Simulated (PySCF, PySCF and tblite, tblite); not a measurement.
# C6H7NO2: a path driven as a shift of bonds, and NMR exchange, part 2 of 3

PySCF and tblite. Atoms count from 0.

### 10 Shieldings, start: PBE/pcSseg-1 in cyclohexane

The job: settings as JSON, then the geometry in Å.

```
{"job": {"kind": "nmr", "xc": "PBE", "basis": "pcSseg-1", "solvent": "cyclohexane", "pop": false}, "charge": 0, "multiplicity": 1}
C     -2.494426     0.494133     0.327035
C     -1.330364    -0.351657    -0.080920
O     -1.509519    -1.486948    -0.545542
C      0.019968     0.170263     0.071960
C      0.229370     1.470930     0.603662
N      0.378900     2.536928     1.040657
C      1.096775    -0.632255    -0.312313
C      2.518660    -0.216429    -0.203808
O      0.892988    -1.815697    -0.794590
H     -3.426186    -0.054148     0.146497
H     -2.494838     1.439212    -0.237845
H     -2.413985     0.766068     1.390686
H      3.048663    -0.923325     0.453333
H      2.989415    -0.286934    -1.196251
H      2.624999     0.801675     0.187527
H     -0.133442    -1.939512    -0.797318
```

What it wrote:

```text
coarse grid: 14096 points
cycle   1  E = -437.1894801388  dE =  1.276e+00  |g| = 1.071e+00  |ddm| = 3.942e+00
cycle   2  E = -436.0015451319  dE =  1.188e+00  |g| = 2.615e+00  |ddm| = 4.038e+00
cycle   3  E = -437.3428281924  dE = -1.341e+00  |g| = 5.257e-01  |ddm| = 3.441e+00
cycle   4  E = -437.4041234979  dE = -6.130e-02  |g| = 1.743e-01  |ddm| = 5.642e-01
cycle   5  E = -437.4066235355  dE = -2.500e-03  |g| = 1.373e-01  |ddm| = 2.370e-01
cycle   6  E = -437.4104796343  dE = -3.856e-03  |g| = 3.086e-02  |ddm| = 1.266e-01
cycle   7  E = -437.4106564199  dE = -1.768e-04  |g| = 1.271e-02  |ddm| = 3.326e-02
cycle   8  E = -437.4106858653  dE = -2.945e-05  |g| = 4.008e-03  |ddm| = 1.137e-02
cycle   9  E = -437.4106887289  dE = -2.864e-06  |g| = 1.386e-03  |ddm| = 4.295e-03
final grid: 138264 points
cycle  10  E = -437.5065863233  dE =  7.845e-06  |g| = 2.271e-02  |ddm| = 5.024e-02
cycle  11  E = -437.5060175270  dE =  5.688e-04  |g| = 5.810e-02  |ddm| = 6.549e-02
cycle  12  E = -437.5066809361  dE = -6.634e-04  |g| = 6.638e-03  |ddm| = 5.274e-02
cycle  13  E = -437.5066896065  dE = -8.670e-06  |g| = 1.659e-03  |ddm| = 6.109e-03
cycle  14  E = -437.5066900813  dE = -4.748e-07  |g| = 6.379e-04  |ddm| = 1.579e-03
cycle  15  E = -437.5066901534  dE = -7.216e-08  |g| = 3.098e-04  |ddm| = 7.860e-04
cycle  16  E = -437.5066901725  dE = -1.903e-08  |g| = 8.644e-05  |ddm| = 2.881e-04
cycle  17  E = -437.5066901739  dE = -1.397e-09  |g| = 3.170e-05  |ddm| = 9.940e-05
cycle  18  E = -437.5066901741  dE = -2.549e-10  |g| = 8.010e-06  |ddm| = 3.532e-05
converged SCF energy = -437.5066901741

GIAO shielding tensors (ppm)
atom      isotropic    diamagn.    paramagn.     s11        s22        s33       span
  0 C      150.050     251.327    -101.278    132.471    135.497    182.181     49.710
  1 C      -22.835     247.749    -270.583    -84.151    -78.347     93.994    178.145
  2 O     -128.147     403.940    -532.088   -457.731   -251.825    325.115    782.846
  3 C       88.564     268.373    -179.809      0.922    122.028    142.742    141.820
  4 C       57.846     260.002    -202.156    -54.884    -46.306    274.729    329.613
  5 N      -61.347     345.673    -407.020   -222.577   -146.857    185.393    407.969
  6 C      -14.538     251.158    -265.696   -105.918    -38.580    100.883    206.801
  7 C      156.854     249.117     -92.263    143.011    144.984    182.568     39.557
  8 O       86.403     395.975    -309.572    -78.143      5.634    331.718    409.861
  9 H       29.185      27.234       1.951     25.854     27.589     34.111      8.257
 10 H       28.490      29.118      -0.628     24.992     28.449     32.029      7.036
 11 H       28.494      29.135      -0.641     24.984     28.477     32.020      7.036
 12 H       28.917      26.837       2.080     25.753     26.696     34.301      8.549
 13 H       28.945      26.817       2.129     25.705     26.802     34.330      8.624
 14 H       28.686      29.762      -1.077     23.982     29.582     32.493      8.510
 15 H       13.684      31.219     -17.535     -1.170     12.833     29.388     30.558
```

It took 20 s on 1 thread of Arm Neoverse V2, shared host; peak memory 0.77 GiB.

Key values: HOMO -6.41 eV, LUMO -2.80 eV; dipole 1.89 D.

### 11 Shieldings, saddle of leg 1: PBE/pcSseg-1 in cyclohexane

The job: settings as JSON, then the geometry in Å.

```
{"job": {"kind": "nmr", "xc": "PBE", "basis": "pcSseg-1", "solvent": "cyclohexane", "pop": false}, "charge": 0, "multiplicity": 1}
C     -2.483016     0.434824     0.357777
C     -1.288054    -0.327126    -0.104121
O     -1.455107    -1.445221    -0.672664
C      0.031637     0.172946     0.081690
C      0.263985     1.419972     0.715939
N      0.453459     2.441800     1.235633
C      1.108480    -0.629135    -0.390917
C      2.527402    -0.198961    -0.238207
O      0.860081    -1.736756    -0.950195
H     -3.395903    -0.108187     0.087439
H     -2.492522     1.439527    -0.090689
H     -2.441006     0.577517     1.448433
H      2.784526    -0.128651     0.830129
H      3.188371    -0.921112    -0.731342
H      2.673679     0.804833    -0.663973
H     -0.336012    -1.796271    -0.914933
```

What it wrote:

```text
coarse grid: 14096 points
cycle   1  E = -437.1914044174  dE =  1.288e+00  |g| = 1.054e+00  |ddm| = 3.943e+00
cycle   2  E = -436.0580538113  dE =  1.133e+00  |g| = 2.577e+00  |ddm| = 3.785e+00
cycle   3  E = -437.3403882957  dE = -1.282e+00  |g| = 5.048e-01  |ddm| = 3.174e+00
cycle   4  E = -437.3991848310  dE = -5.880e-02  |g| = 1.671e-01  |ddm| = 5.591e-01
cycle   5  E = -437.4017929110  dE = -2.608e-03  |g| = 1.295e-01  |ddm| = 2.236e-01
cycle   6  E = -437.4052471165  dE = -3.454e-03  |g| = 2.620e-02  |ddm| = 1.198e-01
cycle   7  E = -437.4053927147  dE = -1.456e-04  |g| = 7.463e-03  |ddm| = 2.825e-02
cycle   8  E = -437.4054065489  dE = -1.383e-05  |g| = 1.826e-03  |ddm| = 9.499e-03
cycle   9  E = -437.4054073380  dE = -7.891e-07  |g| = 3.752e-04  |ddm| = 2.003e-03
final grid: 138264 points
cycle  10  E = -437.5063156233  dE =  8.226e-06  |g| = 2.420e-02  |ddm| = 5.142e-02
cycle  11  E = -437.5056732739  dE =  6.423e-04  |g| = 6.178e-02  |ddm| = 6.808e-02
cycle  12  E = -437.5064214156  dE = -7.481e-04  |g| = 5.408e-03  |ddm| = 5.582e-02
cycle  13  E = -437.5064274130  dE = -5.997e-06  |g| = 1.730e-03  |ddm| = 5.572e-03
cycle  14  E = -437.5064279452  dE = -5.322e-07  |g| = 8.718e-04  |ddm| = 1.941e-03
cycle  15  E = -437.5064281136  dE = -1.684e-07  |g| = 1.275e-04  |ddm| = 8.552e-04
cycle  16  E = -437.5064281173  dE = -3.702e-09  |g| = 4.017e-05  |ddm| = 1.697e-04
cycle  17  E = -437.5064281177  dE = -3.889e-10  |g| = 9.923e-06  |ddm| = 4.242e-05
converged SCF energy = -437.5064281177

GIAO shielding tensors (ppm)
atom      isotropic    diamagn.    paramagn.     s11        s22        s33       span
  0 C      153.378     250.537     -97.159    137.131    140.329    182.674     45.543
  1 C      -21.025     249.836    -270.861    -98.366    -64.160     99.452    197.818
  2 O      -15.936     400.791    -416.727   -204.938   -161.905    319.035    523.973
  3 C       89.790     269.209    -179.419     -0.713    120.224    149.857    150.570
  4 C       58.233     259.942    -201.710    -52.876    -46.058    273.631    326.507
  5 N      -66.180     345.900    -412.080   -226.492   -146.056    174.008    400.499
  6 C      -21.010     249.821    -270.830    -98.293    -64.177     99.441    197.733
  7 C      153.382     250.525     -97.142    137.122    140.354    182.672     45.550
  8 O      -16.047     400.805    -416.851   -205.314   -162.015    319.188    524.503
  9 H       29.182      27.002       2.179     25.585     27.644     34.316      8.731
 10 H       28.577      28.922      -0.345     24.847     28.330     32.554      7.708
 11 H       28.587      28.784      -0.197     24.948     28.100     32.713      7.766
 12 H       28.589      28.686      -0.096     25.010     27.963     32.795      7.784
 13 H       29.179      26.999       2.180     25.584     27.640     34.312      8.728
 14 H       28.572      29.000      -0.428     24.784     28.459     32.472      7.688
 15 H        9.662      27.400     -17.738     -7.416      7.529     28.874     36.290
```

It took 18 s on 1 thread of Arm Neoverse V2, shared host; peak memory 0.76 GiB.

In short: HOMO -6.35 eV, LUMO -2.75 eV; dipole 1.57 D.

### 12 Shieldings, end: PBE/pcSseg-1 in cyclohexane

The job: settings as JSON, then the geometry in Å.

```
{"job": {"kind": "nmr", "xc": "PBE", "basis": "pcSseg-1", "solvent": "cyclohexane", "pop": false}, "charge": 0, "multiplicity": 1}
C     -2.469568     0.427407     0.384278
C     -1.266086    -0.319698    -0.064417
O     -1.480513    -1.492399    -0.565797
C      0.036398     0.173664     0.050046
C      0.277144     1.459925     0.602232
N      0.485930     2.511463     1.049733
C      1.141638    -0.659456    -0.397065
C      2.545328    -0.164206    -0.249665
O      0.919512    -1.779914    -0.880350
H     -3.285495     0.270456    -0.334464
H     -2.265928     1.497235     0.509752
H     -2.801192     0.019133     1.352987
H      2.839159    -0.231479     0.810733
H      3.218621    -0.789558    -0.847608
H      2.633989     0.892959    -0.537136
H     -0.544542    -1.865437    -0.803064
```

What it wrote:

```text
coarse grid: 14096 points
cycle   1  E = -437.1887982557  dE =  1.277e+00  |g| = 1.071e+00  |ddm| = 3.940e+00
cycle   2  E = -435.9991987215  dE =  1.190e+00  |g| = 2.615e+00  |ddm| = 4.032e+00
cycle   3  E = -437.3419379741  dE = -1.343e+00  |g| = 5.266e-01  |ddm| = 3.437e+00
cycle   4  E = -437.4034355125  dE = -6.150e-02  |g| = 1.744e-01  |ddm| = 5.652e-01
cycle   5  E = -437.4059081355  dE = -2.473e-03  |g| = 1.377e-01  |ddm| = 2.375e-01
cycle   6  E = -437.4097944956  dE = -3.886e-03  |g| = 3.072e-02  |ddm| = 1.271e-01
cycle   7  E = -437.4099694586  dE = -1.750e-04  |g| = 1.277e-02  |ddm| = 3.319e-02
cycle   8  E = -437.4099990857  dE = -2.963e-05  |g| = 4.084e-03  |ddm| = 1.150e-02
cycle   9  E = -437.4100020789  dE = -2.993e-06  |g| = 1.388e-03  |ddm| = 4.386e-03
final grid: 138264 points
cycle  10  E = -437.5063693619  dE =  6.790e-06  |g| = 2.269e-02  |ddm| = 5.028e-02
cycle  11  E = -437.5057941874  dE =  5.752e-04  |g| = 5.833e-02  |ddm| = 6.585e-02
cycle  12  E = -437.5064644940  dE = -6.703e-04  |g| = 6.557e-03  |ddm| = 5.280e-02
cycle  13  E = -437.5064729363  dE = -8.442e-06  |g| = 1.625e-03  |ddm| = 5.985e-03
cycle  14  E = -437.5064733918  dE = -4.555e-07  |g| = 6.079e-04  |ddm| = 1.531e-03
cycle  15  E = -437.5064734566  dE = -6.479e-08  |g| = 2.991e-04  |ddm| = 7.581e-04
cycle  16  E = -437.5064734744  dE = -1.783e-08  |g| = 8.650e-05  |ddm| = 2.803e-04
cycle  17  E = -437.5064734758  dE = -1.391e-09  |g| = 3.205e-05  |ddm| = 9.905e-05
cycle  18  E = -437.5064734761  dE = -2.584e-10  |g| = 7.923e-06  |ddm| = 3.581e-05
converged SCF energy = -437.5064734761

GIAO shielding tensors (ppm)
atom      isotropic    diamagn.    paramagn.     s11        s22        s33       span
  0 C      156.465     249.347     -92.882    142.070    144.829    182.496     40.426
  1 C      -14.968     251.193    -266.161   -106.371    -39.535    101.003    207.374
  2 O       84.000     395.889    -311.889    -78.925      2.498    328.427    407.352
  3 C       88.621     268.445    -179.824      1.011    122.011    142.841    141.830
  4 C       57.764     260.017    -202.253    -55.044    -46.237    274.573    329.617
  5 N      -61.614     345.680    -407.294   -222.652   -146.579    184.389    407.041
  6 C      -22.565     247.654    -270.219    -83.394    -78.281     93.979    177.373
  7 C      150.673     251.210    -100.537    133.120    136.568    182.331     49.212
  8 O     -124.529     403.982    -528.511   -452.752   -249.822    328.987    781.739
  9 H       29.078      26.753       2.325     25.517     27.286     34.430      8.913
 10 H       28.654      29.673      -1.018     24.063     29.540     32.360      8.297
 11 H       28.775      27.195       1.580     25.936     26.294     34.096      8.160
 12 H       28.610      28.559       0.051     25.509     27.630     32.692      7.182
 13 H       29.183      27.213       1.969     25.864     27.556     34.128      8.263
 14 H       28.417      29.595      -1.177     24.487     29.312     31.453      6.967
 15 H       13.623      31.138     -17.515     -1.240     12.727     29.382     30.622
```

Run time: 19 s. Hardware: 1 thread of Arm Neoverse V2, shared host; peak memory 0.76 GiB.

This run: HOMO -6.41 eV, LUMO -2.80 eV; dipole 1.88 D.

### 13 The path in numbers

The job: settings as JSON, then the geometry in Å.

```
{"job": {"smiles": "CC(=O)C(C#N)=C(C)O", "charge": 0, "mult": 1, "motion": "shift", "what": "hydrogen transfer in a chelate ring", "atoms": [15, 8, 2], "drives": [{"terms": [["d", [15, 8], 1], ["d", [15, 2], -1]], "neg": true, "n": 14}], "study": "path", "level": {"kind": "nmr", "xc": "PBE", "basis": "pcSseg-1", "solvent": "cyclohexane"}, "fields": [100, 400, 600], "first": 4, "seed": 869, "refine": {"xc": "PBE0", "basis": "def2-SVP"}, "kind": "path"}, "charge": 0, "multiplicity": 1}
C     -2.460699     0.530214     0.355269
C     -1.353407    -0.374419    -0.095209
O     -1.572978    -1.487488    -0.569255
C      0.007361     0.128661     0.054649
C      0.203077     1.409161     0.603227
N      0.341379     2.456659     1.051857
C      1.082110    -0.640189    -0.336256
C      2.494851    -0.184044    -0.195812
O      0.929621    -1.835867    -0.853254
H     -3.421395     0.046431     0.198849
H     -2.422615     1.465469    -0.201270
H     -2.334968     0.771926     1.409547
H      2.981398    -0.766440     0.586679
H      3.030154    -0.376868    -1.123662
H      2.547496     0.870177     0.058213
H     -0.054407    -2.041077    -0.890803
```

What it wrote:

```text
stationary points (kcal/mol above the start)
  n  kind          group   xTB      DFT    lowest mode
  0  minimum      C1       0.00     0.00       8.3
  1  saddle       C2v      2.93     0.25   -1133.8
  2  minimum      C1       0.03     0.14     -21.3

GFN2-xTB energies: T/K, barrier G, reaction G (kcal/mol), k forward, k back (1/s)
 150.00     0.69     0.14   1.55e+11   2.51e+11
 200.00     0.79     0.19   2.85e+11   4.54e+11
 250.00     0.91     0.23   4.19e+11   6.61e+11
 298.15     1.03     0.27   5.43e+11   8.51e+11
 350.00     1.18     0.31   6.67e+11   1.04e+12
 400.00     1.33     0.35   7.78e+11   1.21e+12
 500.00     1.67     0.44   9.73e+11   1.51e+12

PBE0-D3(BJ)/def2-SVP energies: T/K, barrier G, reaction G (kcal/mol), k forward, k back (1/s)
 150.00    -1.00     0.30   4.49e+13   1.22e+14
 200.00    -0.90     0.34      2e+13    4.7e+13
 250.00    -0.78     0.38   1.26e+13    2.7e+13
 298.15    -0.66     0.42    9.4e+12   1.91e+13
 350.00    -0.51     0.46   7.57e+12   1.48e+13
 400.00    -0.36     0.51   6.51e+12   1.23e+13
 500.00    -0.02     0.59   5.33e+12   9.65e+12

PBE/pcSseg-1 + D3(BJ), IEF-PCM cyclohexane energies: T/K, barrier G, reaction G (kcal/mol), k forward, k back (1/s)
 150.00    -1.99     0.25   1.25e+15   2.93e+15
 200.00    -1.89     0.30   2.42e+14    5.1e+14
 250.00    -1.77     0.34   9.23e+13   1.82e+14
 298.15    -1.65     0.38   5.01e+13   9.46e+13
 350.00    -1.50     0.42   3.15e+13   5.76e+13
 400.00    -1.35     0.46   2.27e+13   4.05e+13
 500.00    -1.01     0.55   1.44e+13    2.5e+13
```

Barriers by level (kcal/mol; entropies in cal/(mol K)). 

```
                                     level   ΔE‡  with zero-point    ΔH‡   ΔS‡  ΔG‡ (298 K)  ΔE of reaction  k at 298 K (1/s)  effective ΔG‡
                                  GFN2-xTB  2.93             0.50   0.30  -2.5         1.03            0.02           5.4e+11           1.44
                      PBE0-D3(BJ)/def2-SVP  1.24            -1.19  -1.39  -2.5        -0.66            0.18                 –              –
PBE/pcSseg-1 + D3(BJ), IEF-PCM cyclohexane  0.25            -2.18  -2.38  -2.5        -1.65            0.14                 –              –
```

Where the barrier is not positive, the rates in the log have no meaning.

[end of part 2 of 3]
